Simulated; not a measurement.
# GeBr4: further runs on a relaxed guess, part 2 of 2

Aim: for this structure of GeBr4, compute bands, density of states and charges, tighten the relaxation and compute its phonons.

DFT PBE, scalar-relativistic, plane waves, PAW. The steps go on from the part before.

### Step 5. Phonon dispersion

File input.yaml:

```yaml
crystal:
  lattice:
    - [4.1855670073, -5.6950520239, 0.0]
    - [4.1855670073, 5.6950520239, 0.0]
    - [0.0, 0.0, 3.8001927567]
  atoms:
    - { symbol: Ge, position: [0.0, 0.0, 0.0] }
    - { symbol: Br, position: [0.8389807975, 0.1610192025, 0.5] }
    - { symbol: Br, position: [0.1610192025, 0.8389807975, 0.5] }
    - { symbol: Br, position: [0.2840647682, 0.2840647682, 0.0] }
    - { symbol: Br, position: [0.7159352318, 0.7159352318, 0.0] }
basis:
  ecutwfc: 420
kpoints:
  mp_grid: { grid: [6, 6, 10] }
hamiltonian:
  xc: pbe
scf:
  occupations: { method: fixed }
output:
  eigenvalues: true
phonons:
  method: dfpt
  dielectric: true
  rigid_motions: translations
  eigenvectors: true
  qmesh: [1, 1, 2]
  temperatures: { t_max: 1000, t_step: 100 }
  qpath:
    path:
      - [[0.0, 0.0, 0.0], [-0.5, 0.5, 0.0], [-0.38503714, 0.61496286, 0.0]]
      - [[0.38503714, 0.38503714, 0.0], [0.0, 0.0, 0.0], [0.0, 0.0, 0.5], [0.38503714, 0.38503714, 0.5]]
      - [[-0.38503714, 0.61496286, 0.5], [-0.5, 0.5, 0.5], [-0.5, 0.5, 0.0]]
      - [[0.0, 0.0, 0.0], [0.0, 0.5, 0.0], [0.0, 0.5, 0.5], [0.0, 0.0, 0.5], [-0.5, 0.5, 0.5]]
    npoints: 8
```

On the command line:

```
$ dft run input.yaml --threads 1 --pin off --max-ram 2048MiB --backend cpu --events-out ev --progress --plain --runs-dir out
```

Output:

```text
Warning: phonons: the dynamical matrix that this run interpolates holds no multipole term above the dipole-dipole one, and a site of this crystal is no centre of inversion, so its interpolated transverse optical and acoustic branches and sound speeds can stay off near Gamma, and the density of states and the thermodynamics with them. What a run solves at a wave vector of phonons.qpoints, Gamma apart, where the deck admits one, is free of this, and under fd what a larger phonons.supercell samples
Warning: RAYON_NUM_THREADS=1 ignored (pool sized by the plan → 1); use --threads N
Engine: dft, aarch64-unknown-linux-gnu
Pseudopotentials: kind: paw
Pseudopotential: Ge, paw, valence charge 14, recommended cutoff 420 eV (normal), Ge.paw
Pseudopotential: Br, paw, valence charge 7, recommended cutoff 420 eV (normal), Br.paw
Functional definition: PBE
  parameter kappa = 0.804
  parameter beta = 0.06672455060314922
  exchange = pbe_x(kappa = kappa, mu = beta*pi^2/3)
  correlation = pbe_c(beta = beta)
Crystal: 5 atoms, lattice volume = 181.171 Å³
Basis set: ecut = 420 eV, 3543 PW (Γ), exchange–correlation on 96×96×54 points (8 copies of the dense FFT grid, shifted against one another)
Bands: 26, of which v1, the nominal top of the filled ones, is band 21 counted from 1 (20 counted from 0)
Symmetry: 8 space group operations
k-points: 184 of 360 (irreducible under 1 space group operation, time reversal used)
Non-local potential: Ge, projectors of the file, l = 0: 2, l = 1: 2, l = 2: 3, l = 3: 1
Non-local potential: Br, projectors of the file, l = 0: 2, l = 1: 2, l = 2: 2
PAW form: soft (Blöchl's): semilocal exchange-correlation on the pseudo side does not see the compensation charge
PAW one-centre angular grid: Ge, 590 points (default); XC on 64 Gauss nodes
PAW one-centre angular grid: Br, 110 points (default); XC on 64 Gauss nodes
Initial density: superposition of atomic densities (neutral atoms: chi_scale 0, normalization atom), corrected by the library's trained network
Initial wavefunctions: pseudopotential atomic-orbital guess
Functional: x = pbe(κ = 0.804, μ = 0.2195149727645171), c = pbe(β = 0.06672455060314922)
SCF iter   1: F=—  HF=-15429.564601 eV  |F-HF|=—  |Δ(HF+E_count)|=         —  Δρ=1.49e-3  dr2=9.76e-3  ethr=1.77e-3  ⟨swp⟩=5.8  Hψ=20261  notcnv=0  defer=485
preconditioner: auto → Resta (q_TF=auto, 2.138 Å⁻¹)  ε∞=3.4  [insulator: Δε(μ)=0.535 eV  Ē_g=10.005 eV  n_scr=30 (ndim 8)  ℏωp=15.6 eV  f_vac=0.203  ε∞_Penn≈3.4]
SCF iter   2: F=—  HF=-15429.564375 eV  |F-HF|=—  |Δ(HF+E_count)|=   2.27e-4  Δρ=6.45e-4  dr2=9.61e-4  ethr=2.32e-5  ⟨swp⟩=3.0  Hψ=11018  notcnv=0  defer=552
SCF iter   3: F=—  HF=-15429.564457 eV  |F-HF|=—  |Δ(HF+E_count)|=   8.23e-5  Δρ=3.47e-4  dr2=2.87e-4  ethr=2.29e-6  ⟨swp⟩=2.1  Hψ=8287  notcnv=0  defer=552
SCF iter   4: F=—  HF=-15429.564546 eV  |F-HF|=—  |Δ(HF+E_count)|=   8.87e-5  Δρ=6.68e-5  dr2=1.39e-5  ethr=6.83e-7  ⟨swp⟩=2.0  Hψ=7228  notcnv=0  defer=545
SCF iter   5: F=—  HF=-15429.564548 eV  |F-HF|=—  |Δ(HF+E_count)|=   2.69e-6  Δρ=2.98e-5  dr2=2.47e-6  ethr=3.30e-8  ⟨swp⟩=2.0  Hψ=8059  notcnv=0  defer=419
SCF iter   6: F=—  HF=-15429.564550 eV  |F-HF|=—  |Δ(HF+E_count)|=   1.98e-6  Δρ=9.73e-6  dr2=1.98e-7  ethr=5.88e-9  ⟨swp⟩=2.0  Hψ=8485  notcnv=0  defer=354
SCF iter   7: F=—  HF=-15429.564550 eV  |F-HF|=—  |Δ(HF+E_count)|=   2.97e-7  Δρ=2.07e-6  dr2=1.32e-8  ethr=4.72e-10  ⟨swp⟩=2.0  Hψ=6667  notcnv=0  defer=356
SCF iter   8: F=—  HF=-15429.564550 eV  |F-HF|=—  |Δ(HF+E_count)|=   2.11e-8  Δρ=9.29e-7  dr2=2.46e-9  ethr=3.13e-11  ⟨swp⟩=2.0  Hψ=8430  notcnv=0  defer=356
SCF iter   9: F=—  HF=-15429.564550 eV  |F-HF|=—  |Δ(HF+E_count)|=  7.26e-10  Δρ=2.21e-7  dr2=1.58e-10  ethr=5.85e-12  ⟨swp⟩=2.0  Hψ=8406  notcnv=0  defer=356
SCF iter  10: F=-15429.564550 eV  HF=-15429.564550 eV  |F-HF|=1.82e-11  |Δ(HF+E_count)|=  2.24e-10  Δρ=4.54e-8  dr2=7.28e-12  ethr=1.00e-12  ⟨swp⟩=15.4  Hψ=32857  notcnv=0
SCF 1 converged in 10 iterations: F = -15429.564550 eV  dr2 = 7.28e-12
NSCF: frozen V_eff on 2 k-points
DFPT response loops at Γ: preconditioner auto → none (the input reference at scf.mixing.eps_inf says where Resta's filter doesn't serve); β = 0.50; Broyden in place of MSR1
the run's response loops start from zero, take more passes and end by a threshold: the memory limit or budget leaves too little room for the subspace of the ground state's own states beside the solves, or none could be made (phonons.method)
WARN: field response: ε∞, Z* and everything formed from them stand on the 6×6×10 k-mesh, whose period is 15.22 times the interband length at k = (0.0000, 0.0000, 0.0000), direct gap 0.575 eV, 14 or more, which is no proof that they serve; for the points inside a basis there was no room: the run's memory limit does not hold the making of the basis
```

Wall time 7.8 min (1 thread of Arm Neoverse V2, shared host).

Time ran out before the run ended; nothing from it is used below.

### Step 6. Linear response at Γ

input.yaml: that of step 5 with these lines changed.

```diff
@@ -26,10 +26 @@
   eigenvectors: true
-  qmesh: [1, 1, 2]
-  temperatures: { t_max: 1000, t_step: 100 }
-  qpath:
-    path:
-      - [[0.0, 0.0, 0.0], [-0.5, 0.5, 0.0], [-0.38503714, 0.61496286, 0.0]]
-      - [[0.38503714, 0.38503714, 0.0], [0.0, 0.0, 0.0], [0.0, 0.0, 0.5], [0.38503714, 0.38503714, 0.5]]
-      - [[-0.38503714, 0.61496286, 0.5], [-0.5, 0.5, 0.5], [-0.5, 0.5, 0.0]]
-      - [[0.0, 0.0, 0.0], [0.0, 0.5, 0.0], [0.0, 0.5, 0.5], [0.0, 0.0, 0.5], [-0.5, 0.5, 0.5]]
-    npoints: 8
```

On the command line:

```
$ dft run input.yaml --threads 1 --pin off --max-ram 2048MiB --backend cpu --events-out ev --progress --plain --runs-dir out
```

Output:

```text
Warning: RAYON_NUM_THREADS=1 ignored (pool sized by the plan → 1); use --threads N
[... 9 set-up lines as earlier in the session ...]
Crystal: 5 atoms, lattice volume = 181.171 Å³
Basis set: ecut = 420 eV, 3543 PW (Γ), exchange–correlation on 96×96×54 points (8 copies of the dense FFT grid, shifted against one another)
Bands: 26, of which v1, the nominal top of the filled ones, is band 21 counted from 1 (20 counted from 0)
[... 1 set-up line as earlier in the session ...]
k-points: 184 of 360 (irreducible under 1 space group operation, time reversal used)
[... 8 set-up lines as earlier in the session ...]
SCF iter   1: F=—  HF=-15429.564601 eV  |F-HF|=—  |Δ(HF+E_count)|=         —  Δρ=1.49e-3  dr2=9.76e-3  ethr=1.77e-3  ⟨swp⟩=5.8  Hψ=20261  notcnv=0  defer=485
preconditioner: auto → Resta (q_TF=auto, 2.138 Å⁻¹)  ε∞=3.4  [insulator: Δε(μ)=0.535 eV  Ē_g=10.005 eV  n_scr=30 (ndim 8)  ℏωp=15.6 eV  f_vac=0.203  ε∞_Penn≈3.4]
SCF iter   2: F=—  HF=-15429.564375 eV  |F-HF|=—  |Δ(HF+E_count)|=   2.27e-4  Δρ=6.45e-4  dr2=9.61e-4  ethr=2.32e-5  ⟨swp⟩=3.0  Hψ=11018  notcnv=0  defer=552
SCF iter   3: F=—  HF=-15429.564457 eV  |F-HF|=—  |Δ(HF+E_count)|=   8.23e-5  Δρ=3.47e-4  dr2=2.87e-4  ethr=2.29e-6  ⟨swp⟩=2.1  Hψ=8287  notcnv=0  defer=552
SCF iter   4: F=—  HF=-15429.564546 eV  |F-HF|=—  |Δ(HF+E_count)|=   8.87e-5  Δρ=6.68e-5  dr2=1.39e-5  ethr=6.83e-7  ⟨swp⟩=2.0  Hψ=7228  notcnv=0  defer=545
SCF iter   5: F=—  HF=-15429.564548 eV  |F-HF|=—  |Δ(HF+E_count)|=   2.69e-6  Δρ=2.98e-5  dr2=2.47e-6  ethr=3.30e-8  ⟨swp⟩=2.0  Hψ=8059  notcnv=0  defer=419
SCF iter   6: F=—  HF=-15429.564550 eV  |F-HF|=—  |Δ(HF+E_count)|=   1.98e-6  Δρ=9.73e-6  dr2=1.98e-7  ethr=5.88e-9  ⟨swp⟩=2.0  Hψ=8485  notcnv=0  defer=354
SCF iter   7: F=—  HF=-15429.564550 eV  |F-HF|=—  |Δ(HF+E_count)|=   2.97e-7  Δρ=2.07e-6  dr2=1.32e-8  ethr=4.72e-10  ⟨swp⟩=2.0  Hψ=6667  notcnv=0  defer=356
SCF iter   8: F=—  HF=-15429.564550 eV  |F-HF|=—  |Δ(HF+E_count)|=   2.11e-8  Δρ=9.29e-7  dr2=2.46e-9  ethr=3.13e-11  ⟨swp⟩=2.0  Hψ=8430  notcnv=0  defer=356
SCF iter   9: F=—  HF=-15429.564550 eV  |F-HF|=—  |Δ(HF+E_count)|=  7.26e-10  Δρ=2.21e-7  dr2=1.58e-10  ethr=5.85e-12  ⟨swp⟩=2.0  Hψ=8406  notcnv=0  defer=356
SCF iter  10: F=-15429.564550 eV  HF=-15429.564550 eV  |F-HF|=1.82e-11  |Δ(HF+E_count)|=  2.24e-10  Δρ=4.54e-8  dr2=7.28e-12  ethr=1.00e-12  ⟨swp⟩=15.4  Hψ=32857  notcnv=0
SCF 1 converged in 10 iterations: F = -15429.564550 eV  dr2 = 7.28e-12
NSCF: frozen V_eff on 2 k-points
DFPT response loops at Γ: preconditioner auto → none (the input reference at scf.mixing.eps_inf says where Resta's filter doesn't serve); β = 0.50; Broyden in place of MSR1
the run's response loops start from zero, take more passes and end by a threshold: the memory limit or budget leaves too little room for the subspace of the ground state's own states beside the solves, or none could be made (phonons.method)
WARN: field response: ε∞, Z* and everything formed from them stand on the 6×6×10 k-mesh, whose period is 15.22 times the interband length at k = (0.0000, 0.0000, 0.0000), direct gap 0.575 eV, 14 or more, which is no proof that they serve; for the points inside a basis there was no room: the run's memory limit does not hold the making of the basis
```

Wall time 2.6 min (1 thread of Arm Neoverse V2, shared host).

Time ran out before the run ended; nothing from it is used below.

### Step 7. Summary of results

The summary covers parts 1 to 2.

```
     quantity                          value
          gap  0.49 eV, indirect on the path
Bader charges  Ge +1.35, Br -0.36 to -0.32 e
```

What this shows: It has a gap of 0.49 eV, with the valence top between Σ0 and Γ and the conduction bottom at Γ on the path. Of the projected weight, the top eV of the valence band is Br 4p (100 %), and the lowest eV of the conduction band Br 4p (67 %) and Ge 4s (31 %). By Bader's charges (1.3 e at most) the bonding is polar.
